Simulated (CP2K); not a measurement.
**GeH4S3 (SMILES [SH][GeH]([SH])[SH]): GFN1-xTB**

Aim: the energy change on altering one bond length of GeH4S3 at GFN1-xTB, from 2 runs. 

The calculation is run with CP2K 2026.2.

2 further runs of the same task are left out: 1 that didn't finish, 1 set aside as unsound or not needed.

## 1. Starting point

GeH4S3 has 8 atoms, charge 0, and is taken as a singlet. As SMILES, `[SH][GeH]([SH])[SH]`. The shape comes from GFN2-xTB, which is rough for such elements, and wasn't checked as a minimum. This is one conformer, not always the lowest.

Bond lengths: S1–Ge2 2.218 Å, Ge2–S3 2.237 Å, Ge2–S4 2.252 Å, S1–H5 1.328 Å, Ge2–H6 1.546 Å, S3–H7 1.329 Å, S4–H8 1.324 Å. Angles: S1–Ge2–S3 109.3°, S1–Ge2–S4 108.5°, S3–Ge2–S4 113.0°, S1–Ge2–H6 110.6°, S3–Ge2–H6 107.3°, S4–Ge2–H6 108.1°, Ge2–S1–H5 93.8°, Ge2–S3–H7 94.2°, Ge2–S4–H8 94.6°.

## 2. Energy and forces at GFN1-xTB

File mol.inp:

```
&GLOBAL
    PROJECT mol
    RUN_TYPE ENERGY_FORCE
    PRINT_LEVEL MEDIUM
&END GLOBAL
&FORCE_EVAL
    METHOD Quickstep
    &DFT
        &QS
            METHOD XTB
            EPS_DEFAULT 1.0E-10
            &XTB
                GFN_TYPE 1
                CHECK_ATOMIC_CHARGES F
            &END XTB
        &END QS
        &POISSON
            PERIODIC NONE
            POISSON_SOLVER ANALYTIC
        &END POISSON
        # SCF settings
        &SCF
            SCF_GUESS ATOMIC
            EPS_SCF 1.0E-06
            MAX_SCF 25
            &OT
                MINIMIZER CG
                PRECONDITIONER FULL_ALL
            &END OT
            &OUTER_SCF
                EPS_SCF 1.0E-06
                MAX_SCF 3
            &END OUTER_SCF
        &END SCF
        &PRINT
            &MOMENTS
                PERIODIC F
                REFERENCE COM
                MAX_MOMENT 1
            &END MOMENTS
            &MO_CUBES
                NLUMO 5
                NHOMO -1
                WRITE_CUBE F
            &END MO_CUBES
            &HIRSHFELD OFF
            &END HIRSHFELD
        &END PRINT
    &END DFT
    &SUBSYS
        &CELL
            ABC 20.5 20.1 18.8
            PERIODIC NONE
        &END CELL
        &COORD
            UNIT bohr
            S     -1.4239086     3.5442947    -2.4598754
            Ge     0.0722442     0.6239876     0.1486837
            S      3.9268698    -0.5506284    -1.1309444
            S     -2.6899495    -2.6100141     0.2877675
            H     -3.8184373     2.8989911    -2.0765067
            H      0.3471805     1.7021330     2.8493102
            H      4.6317754    -1.3732262     1.1352152
            H     -1.0457744    -4.2355376     1.2463689
        &END COORD
        &TOPOLOGY
            &CENTER_COORDINATES
            &END CENTER_COORDINATES
        &END TOPOLOGY
    &END SUBSYS
    # extra output
    &PRINT
        &FORCES ON
        &END FORCES
    &END PRINT
&END FORCE_EVAL
```

Command:

```console
$ OMP_NUM_THREADS=1 cp2k.psmp mol.inp > mol.out
```

The program printed:

```text
CP2K| version string:                                       CP2K version 2026.2
[...]
 GLOBAL| Method name                                                        CP2K
[...]
 GLOBAL| Run type                                                   ENERGY_FORCE
[...]
                             - Atoms:                                          8
[...]
                             - Spherical basis functions:                     44
[...]
 Number of electrons:                                                         26
[...]
     1 OT CG       0.15E+00    0.0     0.27814814       -14.7477820370 -1.47E+01
[...]
    11 OT CG       0.20E+00    0.0     0.00000039       -15.0373224887 -1.78E-10
  *** SCF run converged in    11 steps ***
[...]
 TB_DIPOLE| Moment [Debye]         -0.07798789      -0.76398859       1.11325020
 TB_DIPOLE| Derivative [a.u.]       0.00000000       0.00000000       0.00000000
[...]
 ENERGY| Total FORCE_EVAL ( QS ) energy [hartree]            -15.037322488726026
 FORCES| Atomic forces [hartree/bohr]
 FORCES|   Atom     x               y               z               |f|
 FORCES|      1  7.20178867E-04 -1.39503585E-02  8.51116719E-03   1.63576015E-02
 FORCES|      2  4.28688344E-04  2.43647146E-03  8.23648026E-03   8.59998686E-03
 FORCES|      3 -1.45662928E-02  3.37724705E-03  8.16771224E-03   1.70380223E-02
 FORCES|      4  1.45938375E-02  1.01597066E-02 -6.87537383E-04   1.77952926E-02
 FORCES|      5  3.98980069E-03  2.36577844E-03 -1.63287406E-03   4.91748867E-03
 FORCES|      6 -1.84474431E-03 -5.94528392E-03 -1.60520436E-02   1.72167821E-02
 FORCES|      7 -5.33180300E-05  3.24909233E-04 -5.03965152E-03   5.05039565E-03
 FORCES|      8 -3.26815032E-03  1.23152957E-03 -1.50325313E-03   3.80226795E-03
 FORCES| Sum     1.57426155E-16 -2.62376926E-17  7.15573434E-18
 FORCES| Total atomic force                                       1.59757990E-16
[...]
```

It took 1.9 s on 1 thread of AMD EPYC 7R43 (Zen 3), shared host; peak memory 0.19 GiB.

## 3. The distorted shape at the same level

File mol.inp:

```
&GLOBAL
   PROJECT_NAME mol
   RUN_TYPE ENERGY_FORCE
   PRINT_LEVEL MEDIUM
&END GLOBAL

&FORCE_EVAL
   METHOD Quickstep
   &DFT
      CHARGE 0
      MULTIPLICITY 1
      &QS
         METHOD XTB
         EPS_DEFAULT 1.0E-10
         &XTB
            GFN_TYPE 1
            CHECK_ATOMIC_CHARGES F
         &END XTB
      &END QS
      # isolated system
      &POISSON
         PERIODIC NONE
         POISSON_SOLVER ANALYTIC
      &END POISSON
      &SCF
         SCF_GUESS ATOMIC
         EPS_SCF 1.0E-06
         MAX_SCF 30
         &OT ON
            MINIMIZER DIIS
            PRECONDITIONER FULL_ALL
         &END OT
         &OUTER_SCF
            EPS_SCF 1.0E-06
            MAX_SCF 10
         &END OUTER_SCF
      &END SCF
      # extra output
      &PRINT
         &MOMENTS
            PERIODIC F
            REFERENCE COM
            MAX_MOMENT 1
         &END MOMENTS
         &MO_CUBES
            NLUMO 5
            NHOMO -1
            WRITE_CUBE F
         &END MO_CUBES
         &HIRSHFELD OFF
         &END HIRSHFELD
      &END PRINT
   &END DFT
   &SUBSYS
      # box in angstrom
      &CELL
         ABC [angstrom] 22.5 20.1 18.8
         PERIODIC NONE
      &END CELL
      &COORD
         UNIT bohr
         S     -5.2784680     4.7188899    -1.1802681
         Ge    -3.7823152     1.7985827     1.4282909
         S      3.9268698    -0.5506284    -1.1309444
         S     -6.5445090    -1.4354190     1.5673748
         H     -7.6729967     4.0735862    -0.7968994
         H     -3.5073789     2.8767282     4.1289174
         H      4.6317754    -1.3732262     1.1352152
         H     -4.9003339    -3.0609425     2.5259761
      &END COORD
      &TOPOLOGY
         &CENTER_COORDINATES
         &END CENTER_COORDINATES
      &END TOPOLOGY
   &END SUBSYS
   # extra output
   &PRINT
      &FORCES ON
      &END FORCES
   &END PRINT
&END FORCE_EVAL
```

Command:

```console
$ OMP_NUM_THREADS=1 cp2k.psmp -i mol.inp > mol.out 2>&1
```

The program printed:

```text
CP2K| version string:                                       CP2K version 2026.2
[...]
 GLOBAL| Method name                                                        CP2K
[...]
 GLOBAL| Run type                                                   ENERGY_FORCE
[...]
                             - Atoms:                                          8
[...]
                             - Spherical basis functions:                     44
[...]
 Number of electrons:                                                         26
[...]
     1 OT DIIS     0.15E+00    0.0     0.32186463       -14.3456447850 -1.43E+01
[...]
    28 OT DIIS     0.15E+00    0.0     0.00000089       -14.8873521934 -9.36E-12
  *** SCF run converged in    28 steps ***
[...]
 TB_DIPOLE| Moment [Debye]         -3.69639840       0.09733139       2.08196468
 TB_DIPOLE| Derivative [a.u.]       0.00000000       0.00000000       0.00000000
[...]
 ENERGY| Total FORCE_EVAL ( QS ) energy [hartree]            -14.887352193471104
 FORCES| Atomic forces [hartree/bohr]
 FORCES|   Atom     x               y               z               |f|
 FORCES|      1 -3.42646911E-04 -9.21738114E-03  1.01851079E-02   1.37409587E-02
 FORCES|      2 -1.15255860E-02 -2.33361998E-03  4.03847802E-03   1.24335924E-02
 FORCES|      3 -9.29895099E-03  3.22455786E-03  3.14088711E-03   1.03311875E-02
 FORCES|      4  1.90525711E-02  1.41206477E-02 -1.91296721E-03   2.37918600E-02
 FORCES|      5  3.57383193E-03 -4.12632555E-04 -2.41591188E-03   4.33349403E-03
 FORCES|      6  3.20252800E-03 -5.81317252E-03 -1.39536302E-02   1.54516328E-02
 FORCES|      7  5.13527030E-04 -5.07599777E-04  3.57824767E-04   8.05857375E-04
 FORCES|      8 -5.17527417E-03  9.39200374E-04  5.60211508E-04   5.28955546E-03
 FORCES| Sum     1.52655666E-16 -7.64362532E-17  2.50450702E-17
 FORCES| Total atomic force                                       1.72550018E-16
[...]
```

Run time: 2 s. Hardware: 1 thread of AMD EPYC 7R43 (Zen 3), shared host; peak memory 0.19 GiB.

## 4. Summary of results

Level: GFN1-xTB.

| quantity | value |
| --- | --- |
| first shape: total energy | -15.03732 Eh |
| first shape: dipole moment (from atomic charges alone) | 1.35 D |
| first shape: HOMO energy | -11.02 eV |
| first shape: dispersion energy | -10.40 kJ/mol |
| first shape: largest force on an atom | 0.915 eV/Å |
| distorted shape: total energy | -14.88735 Eh |
| distorted shape: dipole moment (from atomic charges alone) | 4.24 D |
| distorted shape: HOMO energy | -9.69 eV |
| distorted shape: dispersion energy | -8.17 kJ/mol |
| distorted shape: largest force on an atom | 1.223 eV/Å |
| energy change with the Ge2–S3 bond stretched from 2.237 to 4.475 Å | 4.081 eV |

One bond (distorted shape) is far stretched, which a spin-restricted single reference describes badly. With the Ge2–S3 bond stretched from 2.237 to 4.475 Å the energy rises by 4.08 eV (94 kcal/mol). The first shape isn't relaxed at this level, so the change isn't measured from a minimum. A restricted reference can't describe the breaking bond well at this length. The largest force (first shape) is 0.92 eV/Å: the shape isn't a stationary point for this species at this level. The dipole (first shape) comes from point charges on the atoms alone, without atomic dipoles, so it is partial. The dipole (distorted shape) comes from point charges on the atoms alone, without atomic dipoles, so it is partial.
